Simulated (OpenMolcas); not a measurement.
**Cl, step by step**

We compute a series of 9 runs (ROHF/cc-pVTZ, CASSCF(7,4)/cc-pVTZ, CASPT2(7,4)/cc-pVTZ, CASPT2[IPEA 0](7,4)/cc-pVTZ, SC-NEVPT2(7,4)/cc-pVTZ, PC-NEVPT2(7,4)/cc-pVTZ, MC-PDFT[tPBE](7,4)/cc-pVTZ, MC-PDFT[ftPBE](7,4)/cc-pVTZ, and more) of Cl. 

The results are computed with OpenMolcas 26.06.

### Step 1. A single-point energy at ROHF/cc-pVTZ (run 1)

File input.xyz:

```xyz
1

Cl     0.000000     0.000000     0.000000
```

File step1.input:

```
* Cl Hartree-Fock

&GATEWAY
  BASLIB = $CurrDir
  COORD = input.xyz
  BASIS = cc-pVTZ
  GROUP = NoSym

&SEWARD

&SCF
  UHF
  SPIN = 2
  PRORBITALS = 1 2

&RASSCF
  FILEORB = $Project.UnaOrb
  SPIN = 2
  NACTEL = 1 0 0
  INACTIVE = 8
  RAS2 = 1
  OUTORBITALS = Canonical
  ORBLISTING = Nothing
```

The basis set cc-pVTZ is read from a file made from the Basis Set Exchange's data (not shown).

Launch:

```
$ export MOLCAS_MEM=1860
$ pymolcas step1.input > step1.log
```

The program printed:

```text
--- Start Module: gateway ---
[...]
--- Stop Module: gateway /rc=_RC_ALL_IS_WELL_ ---
[...]
      Basis functions           34
[...]
--- Start Module: scf ---
[...]
       Convergence after   8 Iterations
[...]
::    Total SCF energy                               -459.4854339164
[...]
      Total spin, S                                     0.5046389669
[...]
--- Stop Module: scf /rc=_RC_ALL_IS_WELL_ ---
--- Start Module: rasscf ---
[...]
      Number of active orbitals                  1
[...]
      Spin quantum number                      0.5
[...]
      Active orbitals                            1
[...]
      Number of CSFs                             1
[...]
      Number of root(s) required                 1
[...]
      Convergence after  7 iterations
[...]
      printout of CI-coefficients larger than  0.05 for root  1
      energy=    -459.479837
      conf/sym  1     Coeff  Weight
             1  u   1.00000 1.00000
      Natural orbitals and occupation numbers for root  1
      sym 1:   1.000000
      ************************************************************************************************************************
      *                                                    Final results                                                     *
[...]
::    RASSCF root number  1 Total energy:   -459.47983658
[...]
      Total electronic charge=   17.000000
      Total            charge=   -0.000000
[...]
      Dipole Moment (debye):
      Origin of the operator (angstrom)=    0.0000    0.0000    0.0000
                   X= -1.0207E-14               Y= -4.4158E-15               Z=  1.3526E-14           Total=  1.7511E-14
      Quadrupole Moment (debye*angstrom):
[...]
--- Stop Module: rasscf /rc=_RC_ALL_IS_WELL_ ---
[...]
```

Wall time 1.7 s (1 thread of Intel Xeon 6975P-C (Granite Rapids), shared host); peak memory 0.37 GiB.

### Step 2. The Cl atom: a single-point energy at CASSCF(7,4)/cc-pVTZ (run 2)

input.xyz is that of step 1.

File step2.input:

```
* Cl CASSCF
&GATEWAY
BasLib
$CurrDir
Coord
input.xyz
Basis
cc-pVTZ
Group
NoSym
&SEWARD
&RASSCF
FileOrb
$CurrDir/step1.RasOrb
Spin
2
Nactel
7 0 0
Inactive
5
Ras2
4
OrbListing
Nothing
```

The basis set cc-pVTZ is read from a file made from the Basis Set Exchange's data (not shown).

Run the same way, it converges to -459.47984 Eh (log not shown).

Runs 3 to 8 aren't shown in full; the table further down has their settings and results.

### Step 3. The Cl atom: the energy at MRCI(7,4)/cc-pVTZ (run 9)

input.xyz is that of step 2.

File step9.inp:

```
&GATEWAY
  BASLIB = $CurrDir
  COORD = input.xyz
  BASIS = cc-pVTZ
  GROUP = NoSym

&SEWARD

&RASSCF
  FILEORB = $CurrDir/step2.RasOrb
  SPIN = 2
  NACTEL = 7 0 0
  INACTIVE = 5
  RAS2 = 4
  ORBLISTING = Nothing

&MOTRA
  LUMORB
  FROZEN = 5

&GUGA
  ELECTRONS = 7
  SPIN = 2
  INACTIVE = 0
  ACTIVE = 4
  CIALL = 1

&MRCI
  SDCI
```

The basis set cc-pVTZ is read from a file made from the Basis Set Exchange's data (not shown).

Run the same way, it converges to -459.66012 Eh (log not shown).

### Step 4. The series

| run | level | active rule | inactive | energy (Eh) | dipole moment (D) of the reference | wall time |
| --- | --- | --- | --- | --- | --- | --- |
| 1 | ROHF/cc-pVTZ | – | – | -459.479837 | 0.00 | 1.7 s |
| 2 | CASSCF(7,4)/cc-pVTZ | full valence | 5 | -459.479837 | 0.00 | 1.2 s |
| 3 | CASPT2(7,4)/cc-pVTZ | full valence | 5 | -459.645561 | 0.00 | 1.5 s |
| 4 | CASPT2[IPEA 0](7,4)/cc-pVTZ | full valence | 5 | -459.650282 | 0.00 | 1.2 s |
| 5 | SC-NEVPT2(7,4)/cc-pVTZ | full valence | 5 | -459.625038 | 0.00 | 1.3 s |
| 6 | PC-NEVPT2(7,4)/cc-pVTZ | full valence | 5 | -459.625776 | 0.00 | 1.3 s |
| 7 | MC-PDFT[tPBE](7,4)/cc-pVTZ | full valence | 5 | -459.953804 | 0.00 | 1.5 s |
| 8 | MC-PDFT[ftPBE](7,4)/cc-pVTZ | full valence | 5 | -460.043559 | 0.00 | 1.3 s |
| 9 | MRCI(7,4)/cc-pVTZ | full valence | 5 | -459.660122 | 0.00 | 1.7 s |

### Step 5. Outcome

| quantity | value |
| --- | --- |
| Cl atom, run 9: total energy | -459.66012 Eh |
| Cl atom, run 9: dipole moment (CASSCF density) | 0.00 D |

Below the ROHF energy at the same shape and in the same basis (cc-pVTZ): CASSCF(7,4) +0.0 mEh; CASPT2(7,4) -165.7 mEh; CASPT2[IPEA 0](7,4) -170.4 mEh; SC-NEVPT2(7,4) -145.2 mEh; PC-NEVPT2(7,4) -145.9 mEh; MRCI(7,4) -180.3 mEh. Active-space methods hold only the correlation inside their space unless a perturbation or CI step follows. All runs together took 13 s, the longest 1.7 s.
